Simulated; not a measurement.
# YbGe2H6: one candidate of a structure search, part 2 of 3

The task: take a trial cell of YbGe2H6 to zero force and stress.

DFT PBE, scalar-relativistic, plane waves, PAW. The steps go on from the part before.

## Step 3: Rough relaxation on the coarse mesh

The input, input.yaml:

```yaml
crystal:
  lattice:
    - [0.0, 3.6365064, 3.6365064]
    - [3.6365064, 0.0, 3.6365064]
    - [3.6365064, 3.6365064, 0.0]
  atoms:
    - { symbol: Yb, position: [0.0, 0.0, 0.0] }
    - { symbol: Ge, position: [0.25, 0.25, 0.25] }
    - { symbol: Ge, position: [0.75, 0.75, 0.75] }
    - { symbol: H, position: [0.76256999, 0.23743001, 0.23743001] }
    - { symbol: H, position: [0.23743001, 0.76256999, 0.23743001] }
    - { symbol: H, position: [0.23743001, 0.76256999, 0.76256999] }
    - { symbol: H, position: [0.76256999, 0.23743001, 0.76256999] }
    - { symbol: H, position: [0.23743001, 0.23743001, 0.76256999] }
    - { symbol: H, position: [0.76256999, 0.76256999, 0.23743001] }
basis:
  ecutwfc: 420
kpoints:
  mp_grid: { grid: [4, 4, 4] }
hamiltonian:
  xc: pbe
scf:
  occupations: { method: gaussian, width: 0.1 }
  lower_state_search: "off"
output:
  forces: true
  stress: true
  eigenvalues: true
relax:
  adjacent_minimum: "off"
  f_tol: 0.04
  max_steps: 70
  cell: { stress_tol: 0.4 }
```

Started as:

```console
> dft run input.yaml --threads 1 --pin off --max-ram 2048MiB --backend cpu --events-out ev --progress --plain --runs-dir out
```

Standard output:

```text
Warning: RAYON_NUM_THREADS=1 ignored (pool sized by the plan → 1); use --threads N
Engine: dft, aarch64-unknown-linux-gnu
Pseudopotentials: kind: paw
Pseudopotential: Yb, paw, valence charge 24, recommended cutoff 420 eV (normal), Yb.paw
Pseudopotential: Ge, paw, valence charge 14, recommended cutoff 420 eV (normal), Ge.paw
Pseudopotential: H, paw, valence charge 1, recommended cutoff 420 eV (normal), H.paw
Functional definition: PBE
  parameter kappa = 0.804
  parameter beta = 0.06672455060314922
  exchange = pbe_x(kappa = kappa, mu = beta*pi^2/3)
  correlation = pbe_c(beta = beta)
Crystal: 9 atoms, lattice volume = 96.180 Å³
Basis set: ecut = 420 eV, 1893 PW (Γ), exchange–correlation on 72×72×72 points (8 copies of the dense FFT grid, shifted against one another)
Bands: 38, of which v1, the nominal top of the filled ones, is band 29 counted from 1 (28 counted from 0)
Symmetry: 48 space group operations
Space group: Fm-3m (ITA 225), of the structure as read, at distance tolerance 4.6e-5 Å
k-points: 8 of 64
Non-local potential: Yb, projectors of the file, l = 0: 3, l = 1: 2, l = 2: 2, l = 3: 3
Non-local potential: Ge, projectors of the file, l = 0: 2, l = 1: 2, l = 2: 3, l = 3: 1
Non-local potential: H, projectors of the file, l = 0: 2, l = 1: 1
PAW form: soft (Blöchl's): semilocal exchange-correlation on the pseudo side does not see the compensation charge
PAW one-centre angular grid: Yb, 590 points (default); XC on 64 Gauss nodes
PAW one-centre angular grid: Ge, 590 points (default); XC on 64 Gauss nodes
PAW one-centre angular grid: H, 110 points (default); XC on 64 Gauss nodes
Initial density: superposition of atomic densities (neutral atoms: chi_scale 0, normalization atom), corrected by the library's trained network
Initial wavefunctions: pseudopotential atomic-orbital guess
Functional: x = pbe(κ = 0.804, μ = 0.2195149727645171), c = pbe(β = 0.06672455060314922)
SCF iter   1: F=—  HF=-22473.169857 eV  |F-HF|=—  |Δ(HF+E_count)|=         —  Δρ=2.27e-2  dr2=4.92e-1  ethr=1.77e-3  ⟨swp⟩=6.9  Hψ=1246  notcnv=0
preconditioner: auto → LDOS  [insulator: Δε(μ)=0.333 eV  Ē_g=16.749 eV  σ=0.100 eV  W_gap=0.76  n_scr=26 (ndim 8)  ℏωp=28.3 eV  f_vac=0.030  D(μ)=3.46/eV (n_scr^D=26)  ε∞_Penn≈3.9  β→1.0]
SCF iter   2: F=—  HF=-22473.121844 eV  |F-HF|=—  |Δ(HF+E_count)|=   4.80e-2  Δρ=5.79e-3  dr2=4.77e-2  ethr=8.48e-4  ⟨swp⟩=2.1  Hψ=440  notcnv=0  defer=2
SCF iter   3: F=—  HF=-22473.133199 eV  |F-HF|=—  |Δ(HF+E_count)|=   1.14e-2  Δρ=1.27e-2  dr2=1.29e-1  ethr=8.22e-5  ⟨swp⟩=2.0  Hψ=529  notcnv=0  defer=2
SCF iter   4: F=—  HF=-22473.117546 eV  |F-HF|=—  |Δ(HF+E_count)|=   1.57e-2  Δρ=9.85e-4  dr2=1.46e-3  ethr=8.22e-5  ⟨swp⟩=2.0  Hψ=389  notcnv=0  defer=2
SCF iter   5: F=—  HF=-22473.117444 eV  |F-HF|=—  |Δ(HF+E_count)|=   1.02e-4  Δρ=4.18e-4  dr2=1.12e-4  ethr=2.52e-6  ⟨swp⟩=2.0  Hψ=527  notcnv=0  defer=21
SCF iter   6: F=—  HF=-22473.117358 eV  |F-HF|=—  |Δ(HF+E_count)|=   8.51e-5  Δρ=3.20e-4  dr2=8.22e-5  ethr=1.93e-7  ⟨swp⟩=2.0  Hψ=515  notcnv=0  defer=21
SCF iter   7: F=—  HF=-22473.117366 eV  |F-HF|=—  |Δ(HF+E_count)|=   7.90e-6  Δρ=2.85e-4  dr2=7.18e-5  ethr=1.42e-7  ⟨swp⟩=1.0  Hψ=283  notcnv=0  defer=21
SCF iter   8: F=—  HF=-22473.117360 eV  |F-HF|=—  |Δ(HF+E_count)|=   6.16e-6  Δρ=4.26e-5  dr2=1.73e-6  ethr=1.24e-7  ⟨swp⟩=1.0  Hψ=283  notcnv=0  defer=21
SCF iter   9: F=—  HF=-22473.117360 eV  |F-HF|=—  |Δ(HF+E_count)|=   2.82e-7  Δρ=2.17e-5  dr2=3.94e-7  ethr=2.98e-9  ⟨swp⟩=2.0  Hψ=438  notcnv=0  defer=21
SCF iter  10: F=—  HF=-22473.117360 eV  |F-HF|=—  |Δ(HF+E_count)|=   6.81e-8  Δρ=1.22e-5  dr2=1.18e-7  ethr=1.72e-10  ⟨swp⟩=10.2  Hψ=1556  notcnv=0
SCF iter  11: F=-22473.117360 eV  HF=-22473.117360 eV  |F-HF|=3.82e-8  |Δ(HF+E_count)|=   6.13e-9  Δρ=5.55e-6  dr2=2.38e-8  ethr=1.72e-10  ⟨swp⟩=4.0  Hψ=885  notcnv=0
SCF 1 converged in 11 iterations: F = -22473.117360 eV  dr2 = 2.38e-8
relax step   1: F+E_penalty+E_count = -22473.11735982 eV  Δ(F+E_penalty+E_count) = +0.000e0 eV  max|allowed force component| = 2.704e0 eV/Å  Δτ_max = 0.0000 Å  P = +9.432 GPa  Ω = 96.180 Å³  (11 SCF iters, dr2 threshold 1.00e-7 eV, accepted)
Crystal: 9 atoms, lattice volume = 96.418 Å³
Initial density: handed on by an earlier stage of this run
Initial wavefunctions: those handed on with the density
iter 1 solved again at ethr=9.80e-4 eV; its pass at ethr=3.10e-3 eV (dr2=5.68e-1 eV) is discarded
SCF iter   1: F=—  HF=-22475.178862 eV  |F-HF|=—  |Δ(HF+E_count)|=         —  Δρ=2.03e-2  dr2=5.73e-1  ethr=9.80e-4  ⟨swp⟩=1.1  Hψ=1387  notcnv=0
preconditioner: auto → Resta (q_TF=auto, 2.507 Å⁻¹)  ε∞=3.9  [insulator: Δε(μ)=0.273 eV  Ē_g=16.631 eV  σ=0.100 eV  W_gap=0.78  n_scr=26 (ndim 8)  ℏωp=28.3 eV  f_vac=0.003  D(μ)=3.81/eV (n_scr^D=26)  ε∞_Penn≈3.9]
SCF iter   2: F=—  HF=-22475.082406 eV  |F-HF|=—  |Δ(HF+E_count)|=   9.65e-2  Δρ=1.22e-2  dr2=2.23e-1  ethr=9.80e-4  ⟨swp⟩=2.2  Hψ=449  notcnv=0
SCF iter   3: F=—  HF=-22475.047979 eV  |F-HF|=—  |Δ(HF+E_count)|=   3.44e-2  Δρ=1.16e-3  dr2=1.51e-3  ethr=3.84e-4  ⟨swp⟩=2.0  Hψ=477  notcnv=0
SCF iter   4: F=—  HF=-22475.047756 eV  |F-HF|=—  |Δ(HF+E_count)|=   2.23e-4  Δρ=4.63e-4  dr2=1.11e-4  ethr=2.60e-6  ⟨swp⟩=2.0  Hψ=553  notcnv=0
SCF iter   5: F=—  HF=-22475.047812 eV  |F-HF|=—  |Δ(HF+E_count)|=   5.56e-5  Δρ=1.92e-4  dr2=2.11e-5  ethr=1.92e-7  ⟨swp⟩=2.0  Hψ=487  notcnv=0
SCF iter   6: F=—  HF=-22475.047786 eV  |F-HF|=—  |Δ(HF+E_count)|=   2.53e-5  Δρ=4.40e-5  dr2=9.35e-7  ethr=3.63e-8  ⟨swp⟩=2.0  Hψ=507  notcnv=0
SCF iter   7: F=-22475.047788 eV  HF=-22475.047788 eV  |F-HF|=2.35e-7  |Δ(HF+E_count)|=   1.40e-6  Δρ=2.03e-5  dr2=3.44e-7  ethr=1.55e-9  ⟨swp⟩=9.2  Hψ=1561  notcnv=0
SCF 2 converged in 7 iterations: F = -22475.047788 eV  dr2 = 3.44e-7
relax step   2: F+E_penalty+E_count = -22475.04778798 eV  Δ(F+E_penalty+E_count) = -1.930e0 eV  max|allowed force component| = 7.066e-1 eV/Å  Δτ_max = 0.1960 Å  P = +0.907 GPa  Ω = 96.418 Å³  energy of the carried Pulay correction = -2.047e-4 eV  (7 SCF iters, dr2 threshold 9.00e-7 eV, accepted)
Crystal: 9 atoms, lattice volume = 88.582 Å³
Basis set: ecut = 420 eV, 1759 PW (Γ), exchange–correlation on 72×72×72 points (8 copies of the dense FFT grid, shifted against one another)
iter 1 solved again at ethr=1.71e-3 eV; its pass at ethr=3.10e-3 eV (dr2=9.94e-1 eV) is discarded
SCF iter   1: F=—  HF=-22475.306945 eV  |F-HF|=—  |Δ(HF+E_count)|=         —  Δρ=3.19e-2  dr2=9.97e-1  ethr=1.71e-3  ⟨swp⟩=1.1  Hψ=1550  notcnv=0
preconditioner: auto → Resta (q_TF=auto, 2.542 Å⁻¹)  ε∞=4.1  [insulator: Δε(μ)=0.205 eV  Ē_g=16.767 eV  σ=0.100 eV  W_gap=0.76  n_scr=26 (ndim 8)  ℏωp=29.5 eV  f_vac=0.000  D(μ)=4.18/eV (n_scr^D=26)  ε∞_Penn≈4.1]
SCF iter   2: F=—  HF=-22475.268146 eV  |F-HF|=—  |Δ(HF+E_count)|=   3.88e-2  Δρ=1.67e-2  dr2=2.81e-1  ethr=1.71e-3  ⟨swp⟩=1.0  Hψ=304  notcnv=0
SCF iter   3: F=—  HF=-22475.250788 eV  |F-HF|=—  |Δ(HF+E_count)|=   1.74e-2  Δρ=2.63e-3  dr2=6.71e-3  ethr=4.85e-4  ⟨swp⟩=1.1  Hψ=336  notcnv=0
SCF iter   4: F=—  HF=-22475.249312 eV  |F-HF|=—  |Δ(HF+E_count)|=   1.48e-3  Δρ=2.70e-4  dr2=7.68e-5  ethr=1.16e-5  ⟨swp⟩=2.0  Hψ=552  notcnv=0  defer=1
SCF iter   5: F=—  HF=-22475.249303 eV  |F-HF|=—  |Δ(HF+E_count)|=   8.88e-6  Δρ=1.91e-4  dr2=2.35e-5  ethr=1.32e-7  ⟨swp⟩=2.0  Hψ=490  notcnv=0  defer=1
SCF iter   6: F=—  HF=-22475.249300 eV  |F-HF|=—  |Δ(HF+E_count)|=   2.60e-6  Δρ=4.24e-5  dr2=1.21e-6  ethr=4.05e-8  ⟨swp⟩=2.0  Hψ=503  notcnv=0  defer=1
SCF iter   7: F=—  HF=-22475.249299 eV  |F-HF|=—  |Δ(HF+E_count)|=   6.49e-7  Δρ=3.36e-5  dr2=9.54e-7  ethr=1.55e-9  ⟨swp⟩=9.5  Hψ=1644  notcnv=0
SCF iter   8: F=-22475.249299 eV  HF=-22475.249299 eV  |F-HF|=8.11e-8  |Δ(HF+E_count)|=   2.69e-8  Δρ=5.01e-6  dr2=2.29e-8  ethr=1.55e-9  ⟨swp⟩=4.0  Hψ=1014  notcnv=0
SCF 3 converged in 8 iterations: F = -22475.249299 eV  dr2 = 2.29e-8
relax step   3: F+E_penalty+E_count = -22475.24929939 eV  Δ(F+E_penalty+E_count) = -2.015e-1 eV  max|allowed force component| = 1.810e-1 eV/Å  Δτ_max = 0.1052 Å  P = +2.671 GPa  Ω = 88.582 Å³  energy of the carried Pulay correction = +6.802e-3 eV  (8 SCF iters, dr2 threshold 9.00e-7 eV, accepted)
Crystal: 9 atoms, lattice volume = 91.489 Å³
Basis set: ecut = 420 eV, 1807 PW (Γ), exchange–correlation on 72×72×72 points (8 copies of the dense FFT grid, shifted against one another)
iter 1 solved again at ethr=1.74e-4 eV; its pass at ethr=3.10e-3 eV (dr2=1.01e-1 eV) is discarded
SCF iter   1: F=—  HF=-22475.287722 eV  |F-HF|=—  |Δ(HF+E_count)|=         —  Δρ=1.16e-2  dr2=1.01e-1  ethr=1.74e-4  ⟨swp⟩=1.1  Hψ=1524  notcnv=0
preconditioner: auto → Resta (q_TF=auto, 2.529 Å⁻¹)  ε∞=4.0  [insulator: Δε(μ)=0.277 eV  Ē_g=16.782 eV  σ=0.100 eV  W_gap=0.76  n_scr=26 (ndim 8)  ℏωp=29.1 eV  f_vac=0.000  D(μ)=3.58/eV (n_scr^D=26)  ε∞_Penn≈4.0]
SCF iter   2: F=—  HF=-22475.280006 eV  |F-HF|=—  |Δ(HF+E_count)|=   7.72e-3  Δρ=4.29e-3  dr2=1.44e-2  ethr=1.74e-4  ⟨swp⟩=1.5  Hψ=311  notcnv=0
SCF iter   3: F=—  HF=-22475.278365 eV  |F-HF|=—  |Δ(HF+E_count)|=   1.64e-3  Δρ=1.18e-3  dr2=1.15e-3  ethr=2.48e-5  ⟨swp⟩=1.9  Hψ=403  notcnv=0
SCF iter   4: F=—  HF=-22475.278270 eV  |F-HF|=—  |Δ(HF+E_count)|=   9.46e-5  Δρ=2.54e-4  dr2=4.67e-5  ethr=1.98e-6  ⟨swp⟩=2.1  Hψ=389  notcnv=0
SCF iter   5: F=—  HF=-22475.278282 eV  |F-HF|=—  |Δ(HF+E_count)|=   1.20e-5  Δρ=9.98e-5  dr2=6.18e-6  ethr=8.05e-8  ⟨swp⟩=2.0  Hψ=510  notcnv=0
SCF iter   6: F=—  HF=-22475.278283 eV  |F-HF|=—  |Δ(HF+E_count)|=   2.81e-7  Δρ=2.11e-5  dr2=2.89e-7  ethr=1.55e-9  ⟨swp⟩=8.1  Hψ=1642  notcnv=0
SCF iter   7: F=-22475.278282 eV  HF=-22475.278282 eV  |F-HF|=4.71e-7  |Δ(HF+E_count)|=   1.41e-7  Δρ=1.48e-5  dr2=1.76e-7  ethr=4.98e-10  ⟨swp⟩=5.1  Hψ=1116  notcnv=0
SCF 4 converged in 7 iterations: F = -22475.278282 eV  dr2 = 1.76e-7
relax step   4: F+E_penalty+E_count = -22475.27828197 eV  Δ(F+E_penalty+E_count) = -2.898e-2 eV  max|allowed force component| = 6.037e-2 eV/Å  Δτ_max = 0.0047 Å  P = +0.509 GPa  Ω = 91.489 Å³  energy of the carried Pulay correction = +4.134e-3 eV  (7 SCF iters, dr2 threshold 9.00e-7 eV, accepted)
Crystal: 9 atoms, lattice volume = 91.964 Å³
iter 1 solved again at ethr=5.84e-6 eV; its pass at ethr=3.10e-3 eV (dr2=3.39e-3 eV) is discarded
SCF iter   1: F=—  HF=-22475.280437 eV  |F-HF|=—  |Δ(HF+E_count)|=         —  Δρ=2.23e-3  dr2=3.28e-3  ethr=5.84e-6  ⟨swp⟩=2.0  Hψ=1221  notcnv=0
preconditioner: auto → Resta (q_TF=auto, 2.527 Å⁻¹)  ε∞=4.0  [insulator: Δε(μ)=0.243 eV  Ē_g=16.726 eV  σ=0.100 eV  W_gap=0.76  n_scr=26 (ndim 8)  ℏωp=29.0 eV  f_vac=0.000  D(μ)=3.69/eV (n_scr^D=26)  ε∞_Penn≈4.0]
SCF iter   2: F=—  HF=-22475.280028 eV  |F-HF|=—  |Δ(HF+E_count)|=   4.09e-4  Δρ=8.41e-4  dr2=4.85e-4  ethr=5.66e-6  ⟨swp⟩=1.1  Hψ=307  notcnv=0
SCF iter   3: F=—  HF=-22475.279921 eV  |F-HF|=—  |Δ(HF+E_count)|=   1.07e-4  Δρ=2.14e-4  dr2=3.72e-5  ethr=8.36e-7  ⟨swp⟩=2.1  Hψ=466  notcnv=0
SCF iter   4: F=—  HF=-22475.279913 eV  |F-HF|=—  |Δ(HF+E_count)|=   8.56e-6  Δρ=5.45e-5  dr2=2.69e-6  ethr=6.41e-8  ⟨swp⟩=2.1  Hψ=508  notcnv=0
iter 5 did not close the SCF: its close was put off for the readings that it lacked (scf_convergence_deferred on its scf_iter line)
SCF iter   5: F=-22475.279913 eV  HF=-22475.279913 eV  |F-HF|=1.78e-8  |Δ(HF+E_count)|=   4.23e-8  Δρ=9.37e-6  dr2=4.98e-8  ethr=4.64e-9  ⟨swp⟩=2.0  Hψ=487  notcnv=0
SCF iter   6: F=-22475.279913 eV  HF=-22475.279913 eV  |F-HF|=4.11e-8  |Δ(HF+E_count)|=   2.75e-8  Δρ=3.77e-6  dr2=8.47e-9  ethr=8.58e-11  ⟨swp⟩=3.4  Hψ=1326  notcnv=0
SCF 5 converged in 6 iterations: F = -22475.279913 eV  dr2 = 8.47e-9
relax step   5: F+E_penalty+E_count = -22475.27991284 eV  Δ(F+E_penalty+E_count) = -1.631e-3 eV  max|allowed force component| = 9.589e-4 eV/Å  Δτ_max = 0.0074 Å  P = +0.015 GPa  Ω = 91.964 Å³  energy of the carried Pulay correction = +3.706e-3 eV  (6 SCF iters, dr2 threshold 6.49e-7 eV, accepted)
Initial wavefunctions: pseudopotential atomic-orbital guess (no wavefunctions were taken with the density)
iter 1 solved again at ethr=2.37e-8 eV; its pass at ethr=3.10e-3 eV (dr2=1.38e-5 eV) is discarded
SCF iter   1: F=—  HF=-22475.276622 eV  |F-HF|=—  |Δ(HF+E_count)|=         —  Δρ=1.13e-4  dr2=1.62e-6  ethr=2.37e-8  ⟨swp⟩=4.5  Hψ=2321  notcnv=0
preconditioner: auto → Resta (q_TF=auto, 2.527 Å⁻¹)  ε∞=4.0  [insulator: Δε(μ)=0.241 eV  Ē_g=16.717 eV  σ=0.100 eV  W_gap=0.76  n_scr=26 (ndim 8)  ℏωp=29.0 eV  f_vac=0.000  D(μ)=3.69/eV (n_scr^D=26)  ε∞_Penn≈4.0]
SCF iter   2: F=—  HF=-22475.276633 eV  |F-HF|=—  |Δ(HF+E_count)|=   1.04e-5  Δρ=6.16e-5  dr2=5.20e-7  ethr=2.79e-9  ⟨swp⟩=2.0  Hψ=496  notcnv=0
SCF iter   3: F=—  HF=-22475.276635 eV  |F-HF|=—  |Δ(HF+E_count)|=   2.24e-6  Δρ=1.70e-5  dr2=4.04e-8  ethr=8.97e-10  ⟨swp⟩=2.0  Hψ=408  notcnv=0
iter 4 did not close the SCF: its close was put off for the readings that it lacked (scf_convergence_deferred on its scf_iter line)
SCF iter   4: F=-22475.276635 eV  HF=-22475.276635 eV  |F-HF|=3.57e-10  |Δ(HF+E_count)|=   1.68e-7  Δρ=1.66e-6  dr2=1.49e-9  ethr=6.97e-11  ⟨swp⟩=2.0  Hψ=515  notcnv=0
iter 5 did not close the SCF: its close was put off for the readings that it lacked (scf_convergence_deferred on its scf_iter line)
SCF iter   5: F=-22475.276635 eV  HF=-22475.276635 eV  |F-HF|=1.82e-11  |Δ(HF+E_count)|=  5.64e-10  Δρ=3.33e-7  dr2=1.04e-10  ethr=2.56e-12  ⟨swp⟩=2.1  Hψ=539  notcnv=0
SCF iter   6: F=-22475.276635 eV  HF=-22475.276635 eV  |F-HF|=7.28e-12  |Δ(HF+E_count)|=  1.82e-11  Δρ=7.42e-8  dr2=6.14e-12  ethr=1.00e-12  ⟨swp⟩=3.6  Hψ=1150  notcnv=0
SCF 6 converged in 6 iterations: F = -22475.276635 eV  dr2 = 6.14e-12
relax step   6: F+E_penalty+E_count = -22475.27663501 eV  Δ(F+E_penalty+E_count) = +3.278e-3 eV  max|allowed force component| = 9.714e-4 eV/Å  Δτ_max = 0.0000 Å  P = -0.009 GPa  Ω = 91.964 Å³  stress off target by 9.06e-3 GPa  SCF on the basis re-selected at this cell (its energy is not comparable with the rows above)  (6 SCF iters)
basis re-selected at this cell: Δ(F+E_penalty+E_count) = +3.278e-3 eV, ΔP = -0.024 GPa vs the last step (what re-selecting the basis moved, of the pressure what is left beyond the Pulay correction that the steps carried, after the strain that the cell walked since its last selection, with what the two solves' SCF thresholds leave and, on support functions, any second-order correction that the steps lacked; it is no measure of the basis error at this ecutwfc). This SCF's stress stands 9.06e-3 GPa from its target on what of the cell is left free (relax.cell.stress_tol is 4.00e-1 GPa) and its largest allowed force component is 9.71e-4 eV/Å (relax.f_tol is 4.00e-2 eV/Å): within both
SCF converged after 6 iterations
Free energy (F): -22475.276635 eV
Harris-Foulkes:  -22475.276635 eV  (|F-HF|=7.28e-12)
Internal energy: -22475.258187 eV  (E = F + TS)
E sigma→0 (E₀):  -22475.267411 eV
Entropy (-TS):   -0.018448 eV (-2.050 meV/atom)
Fermi energy:    7.915669 eV
--- Per-component energies (eV) ---
  E_band       = -340.853209
  E_kinetic    = 666.833124
  E_local      = -11345.360585  (includes V_loc(G=0)·N_el)
  E_nonlocal   = 1353.322191
  E_hartree    = 4930.610435
  E_xc         = -372.415504
  E_vxc        = -407.392833  (∫ρ·V_xc dr)
  E_paw        = -11370.230278  (= ΣΔE_a)
  E_vpaw       = -469.470453  (= ΣTr[D̂ρ^β])
  E_aug_tail   = -0.005491  (compensation charges beyond the density's cutoff)
  E_ewald      = -6338.012078
  E_smearing   = -0.018448  (= −TS)
  E_closure    = 0.000000  (closes the sum)
  Σ components = -22475.276635   (vs F -22475.276635, Δ=0.00e0)
--- Forces (eV/Å), atoms counted from 1 ---
  atom   1  Yb     0.00000000    -0.00000000    -0.00000000
  atom   2  Ge    -0.00000000     0.00000000     0.00000000
  atom   3  Ge    -0.00000000    -0.00000000    -0.00000000
  atom   4  H     -0.00097143     0.00000000    -0.00000000
  atom   5  H      0.00000000    -0.00097143     0.00000000
  atom   6  H      0.00097143    -0.00000000     0.00000000
  atom   7  H     -0.00000000     0.00097143    -0.00000000
  atom   8  H      0.00000000     0.00000000    -0.00097143
  atom   9  H      0.00000000    -0.00000000     0.00097143
  max |Σ_I F_I| component: 2.08e-17 eV/Å
--- Stress (GPa, compression-positive) ---
       -0.009060      -0.000000       0.000000
       -0.000000      -0.009060      -0.000000
        0.000000      -0.000000      -0.009060
  P = ⅓ Tr σ = -0.0091 GPa (-0.091 kbar)
--- Band table (eV; the first three rows and the last of 8) ---
  k-point 0: bands = ["-42.7329", "-16.6991", "-16.6991", "-16.6991", "-16.6918", "-16.6918", "-16.6791", "-16.6791", "-16.6791", "-16.6675", "-16.6675", "-15.0000", "-15.0000", "-15.0000", "-2.5186", "2.0254", "6.2014", "6.2014", "6.2014", "6.2789", "6.2789", "6.2789", "6.3242", "6.3242", "7.4661", "7.5644", "7.5644", "7.5644", "7.6772", "7.7804", "7.7804", "7.7804", "10.1707", "10.1707", "10.1707", "14.6174", "16.3908", "16.3908"]
  k-point 1: bands = ["-42.7328", "-16.6959", "-16.6959", "-16.6918", "-16.6882", "-16.6882", "-16.6813", "-16.6808", "-16.6808", "-16.6710", "-16.6710", "-15.0194", "-15.0032", "-15.0032", "-1.9636", "1.1883", "4.7438", "5.0701", "5.0701", "6.2034", "6.4203", "6.4203", "7.2611", "7.2611", "7.5105", "7.5649", "7.5825", "7.5825", "7.6783", "8.2475", "8.2475", "9.1658", "10.5022", "10.5022", "11.5659", "15.6219", "15.8798", "15.8798"]
  k-point 2: bands = ["-42.7328", "-16.6913", "-16.6913", "-16.6840", "-16.6839", "-16.6838", "-16.6838", "-16.6796", "-16.6796", "-16.6796", "-16.6796", "-15.0389", "-15.0063", "-15.0063", "-0.6648", "-0.3414", "4.4455", "4.6086", "4.6086", "5.0985", "6.5808", "6.5808", "7.4115", "7.4115", "7.5349", "7.5654", "7.6203", "7.6203", "7.6745", "8.8112", "8.8112", "10.8586", "10.8586", "12.1281", "13.3340", "13.6343", "15.4283", "15.4283"]
  k-point 7: bands = ["-42.7327", "-16.6913", "-16.6865", "-16.6862", "-16.6862", "-16.6857", "-16.6857", "-16.6812", "-16.6808", "-16.6736", "-16.6736", "-15.0261", "-15.0261", "-15.0159", "0.0656", "0.0656", "2.0623", "2.6297", "5.9984", "5.9984", "6.1615", "7.0405", "7.4777", "7.4777", "7.5574", "7.5727", "7.5729", "7.6074", "7.6074", "9.8682", "11.1189", "11.1189", "11.3571", "11.6462", "12.8080", "14.4634", "14.4634", "15.2402"]
--- Relaxed structure (5 steps of the walk, 5 accepted, 1 SCFs on fresh bases) ---
  F+E_penalty+E_count = -22475.27663501 eV   max|allowed force component| = 9.714e-4 eV/Å   (the final SCF, on the basis selected at the relaxed cell)
  cell:  # Å, volume = 91.9642 Å³
    - [5.381986278243365e-34, 3.582583231285502, 3.582583231285502]
    - [3.5825832312855024, 4.203682358641461e-34, 3.582583231285502]
    - [3.5825832312855024, 3.582583231285502, 3.471222197410121e-34]
  atoms:
    - { symbol: Yb, position: [-5.128074947633992e-18, -1.2588297675070513e-18, 3.829492661153033e-18] }
    - { symbol: Ge, position: [0.24999999999999994, 0.25, 0.25] }
    - { symbol: Ge, position: [0.7499999999999998, 0.75, 0.7500000000000001] }
    - { symbol: H, position: [0.7194964795921759, 0.280503520407824, 0.28050352040782395] }
    - { symbol: H, position: [0.28050352040782395, 0.7194964795921759, 0.28050352040782406] }
    - { symbol: H, position: [0.2805035204078238, 0.7194964795921761, 0.7194964795921761] }
    - { symbol: H, position: [0.7194964795921759, 0.28050352040782406, 0.7194964795921759] }
    - { symbol: H, position: [0.280503520407824, 0.2805035204078241, 0.7194964795921759] }
    - { symbol: H, position: [0.7194964795921759, 0.7194964795921759, 0.2805035204078241] }
```

Wall time 16 s (1 thread of Arm Neoverse V1, shared host); peak memory 0.37 GiB.

Step by step:

| step | energy from step 1 (eV/cell) | largest force component (eV/Å) | pressure (GPa) | volume (Å³) |
| --- | --- | --- | --- | --- |
| 1 | 0.0000 | 2.7039 | 9.43 | 96.18 |
| 2 | -1.9304 | 0.7066 | 0.91 | 96.42 |
| 3 | -2.1319 | 0.1810 | 2.67 | 88.58 |
| 4 | -2.1609 | 0.0604 | 0.51 | 91.49 |
| 5 | -2.1626 | 0.0010 | 0.01 | 91.96 |
| 6 | -2.1593 | 0.0010 | -0.01 | 91.96 |

Step 1 is the start. Step 6 repeats the geometry before it on a plane-wave basis chosen anew for that cell, so its energy need not be comparable with the rows above.

Lengths and angles in the start's conventional setting:

|  | before | after | change |
| --- | --- | --- | --- |
| a (Å) | 7.273 | 7.165 | -1.5 % |
| b (Å) | 7.273 | 7.165 | -1.5 % |
| c (Å) | 7.273 | 7.165 | -1.5 % |
| volume (Å³/atom) | 10.69 | 10.22 | -4.4 % |
| shortest distance (Å) | 1.727 | 2.010 | +16.4 % |
| space group (0.01 Å) | Fm-3m | Fm-3m | same |

Forces and stress were held to the start's 48 operations: a distortion of lower symmetry was not tested.

[end of part 2 of 3]
